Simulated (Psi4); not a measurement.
# SnTe (SMILES [Sn][Te]) at BP86/def2-TZVP (core potential, sweep point 3)

What is the vertical ionisation energy of SnTe at BP86/def2-TZVP (core potential, sweep point 3)? 

Program for the calculation: Psi4 1.11.

### 1 The system as given

SnTe: 2 atoms, total charge 0, spin state singlet. As SMILES, `[Sn][Te]`. Geometry: relaxed at PBE0-D4/def2-TZVP.

Bond lengths: Sn1–Te2 2.518 Å.

### 2 The energy at BP86/def2-TZVP (core potential, sweep point 3)

input.in

```
memory 1.6 GB

molecule {
  0 1
  Sn     0.000000     0.000000     0.009440
  Te     0.000000     0.000000     2.527330
  symmetry c1
}

set {
  basis def2-TZVP
  puream true
  scf_type pk
  dft_radial_points 99
  dft_spherical_points 590
}

e_tot, wfn = energy('bp86', return_wfn=True)
```

Run with:

```sh
$ psi4 input.in input.out -n 1
```

input.out:

```text
[...]
    !!!  WARNING: ECP capability is in beta. Please check occupations closely.  !!!
[...]
  Running in c1 symmetry.
[...]
  Nuclear repulsion =  110.968138891595729
[...]
  Multiplicity = 1
[...]
  Nalpha       = 23
  Nbeta        = 23
[...]
    Number of basis functions: 100
[...]
 WARNING: Atomic UHF is not converging! Try casting from a smaller basis or call Rob at CCMST.
   -------------------------
[...]
   @RKS iter   1:  -481.73783916714950   -1.85788e+00   1.31437e-02 DIIS/ADIIS
[...]
   @RKS iter  11:  -482.64076897999104   -4.68971e-07   8.32767e-07 DIIS
[...]
    Orbital Energies [Eh]
    ---------------------
    Doubly Occupied:
       1A     -6.029314     2A     -4.915259     3A     -4.200665
       4A     -4.200665     5A     -4.200516     6A     -3.296728
       7A     -3.296728     8A     -3.289100     9A     -1.483735
      10A     -1.482265    11A     -1.482265    12A     -1.481990
      13A     -1.481990    14A     -0.958262    15A     -0.958262
      16A     -0.953843    17A     -0.952481    18A     -0.952481
      19A     -0.560243    20A     -0.398489    21A     -0.226197
      22A     -0.218399    23A     -0.218399
[...]
  @RKS Final Energy:  -482.64076897999104
   => Energetics <=
    Nuclear Repulsion Energy =            110.9681388915957285
    One-Electron Energy =               -1065.4557521777171587
    Two-Electron Energy =                 510.9046879338611689
    DFT Exchange-Correlation Energy =     -39.0578436277307190
    Empirical Dispersion Energy =           0.0000000000000000
    VV10 Nonlocal Energy =                  0.0000000000000000
    Total Energy =                       -482.6407689799910372
[...]
 Multipole Moments:
 ------------------------------------------------------------------------------------
     Multipole            Electronic (a.u.)      Nuclear  (a.u.)        Total (a.u.)
 ------------------------------------------------------------------------------------
 L = 1.  Multiply by 2.5417464519 to convert [e a0] to [Debye]
 Dipole X            :         -0.0000342            0.0000000           -0.0000342
 Dipole Y            :          0.0000138            0.0000000            0.0000138
 Dipole Z            :         -1.2394245            0.3755312           -0.8638933
 Magnitude           :                                                    0.8638933
[...]
```

Wall time 9 s (1 thread of Intel Xeon at 2.70GHz, shared host); peak memory 0.65 GiB.

### 3 The doublet cation

calc.in

```
memory 1600 MB

molecule geom {
  1 2
  Sn     0.000000     0.000000     0.009440
  Te     0.000000     0.000000     2.527330
  symmetry c1
}

set basis def2-TZVP
set reference uks
set puream true
set scf_type pk
set dft_radial_points 99
set dft_spherical_points 590
set maxiter 100

result = energy('bp86')
```

Run with:

```sh
$ psi4 -i calc.in -o calc.out -n 1
```

calc.out:

```text
[...]
    !!!  WARNING: ECP capability is in beta. Please check occupations closely.  !!!
[...]
  Running in c1 symmetry.
[...]
  Nuclear repulsion =  110.968138891595729
[...]
  Multiplicity = 2
[...]
  Nalpha       = 23
  Nbeta        = 22
[...]
    Number of basis functions: 100
[...]
 WARNING: Atomic UHF is not converging! Try casting from a smaller basis or call Rob at CCMST.
   -------------------------
[...]
   @UKS iter   1:  -481.55762114861017   -1.67766e+00   1.20426e-02 DIIS/ADIIS
[...]
   @UKS iter  14:  -482.31914547897685   -4.82955e-08   8.94418e-07 DIIS
[...]
   @S^2 Observed:                7.536441189E-01
[...]
    Orbital Energies [Eh]
    ---------------------
    Alpha Occupied:
       1A     -6.275305     2A     -5.145134     3A     -4.455035
       4A     -4.443262     5A     -4.441684     6A     -3.529392
       7A     -3.524932     8A     -3.518115     9A     -1.736316
      10A     -1.733540    11A     -1.731460    12A     -1.722658
      13A     -1.721739    14A     -1.189565    15A     -1.188873
      16A     -1.184507    17A     -1.182432    18A     -1.180068
      19A     -0.806562    20A     -0.621972    21A     -0.466582
      22A     -0.443965    23A     -0.438898
    Alpha Virtual:
      24A     -0.339476    25A     -0.326352    26A     -0.218183
[...]
  @UKS Final Energy:  -482.31914547897685
   => Energetics <=
    Nuclear Repulsion Energy =            110.9681388915957285
    One-Electron Energy =               -1054.6119025849984610
    Two-Electron Energy =                 500.1671398500295709
    DFT Exchange-Correlation Energy =     -38.8425216356036316
    Empirical Dispersion Energy =           0.0000000000000000
    VV10 Nonlocal Energy =                  0.0000000000000000
    Total Energy =                       -482.3191454789768500
[...]
 Multipole Moments:
 ------------------------------------------------------------------------------------
     Multipole            Electronic (a.u.)      Nuclear  (a.u.)        Total (a.u.)
 ------------------------------------------------------------------------------------
 L = 1.  Multiply by 2.5417464519 to convert [e a0] to [Debye]
 Dipole X            :         -0.0000019            0.0000000           -0.0000019
 Dipole Y            :          0.0000911            0.0000000            0.0000911
 Dipole Z            :         -1.1491179            0.3755312           -0.7735867
 Magnitude           :                                                    0.7735867
[...]
```

It took 14 s on 1 thread of Intel Xeon at 2.70GHz, shared host; peak memory 0.65 GiB.

### 4 Summary of results

Level: BP86/def2-TZVP (core potential, sweep point 3).

| quantity | value |
| --- | --- |
| singlet SnTe: total energy | -482.64077 Eh |
| singlet SnTe: dipole moment | 2.20 D |
| singlet SnTe: HOMO energy | -5.94 eV |
| singlet SnTe: LUMO energy | -3.38 eV |
| singlet SnTe: HOMO–LUMO gap | 2.57 eV |
| doublet cation: total energy | -482.31915 Eh |
| doublet cation: HOMO energy (highest over α and β) | -11.71 eV |
| doublet cation: LUMO energy (lowest over α and β) | -11.58 eV |
| doublet cation: ⟨S²⟩ | 0.754 |
| vertical ionisation energy (to the doublet cation) | 8.752 eV |

The vertical ionisation energy comes to 8.75 eV (844 kJ/mol). The negative HOMO energy of the first species, 5.94 eV, lies 2.81 eV below that difference.
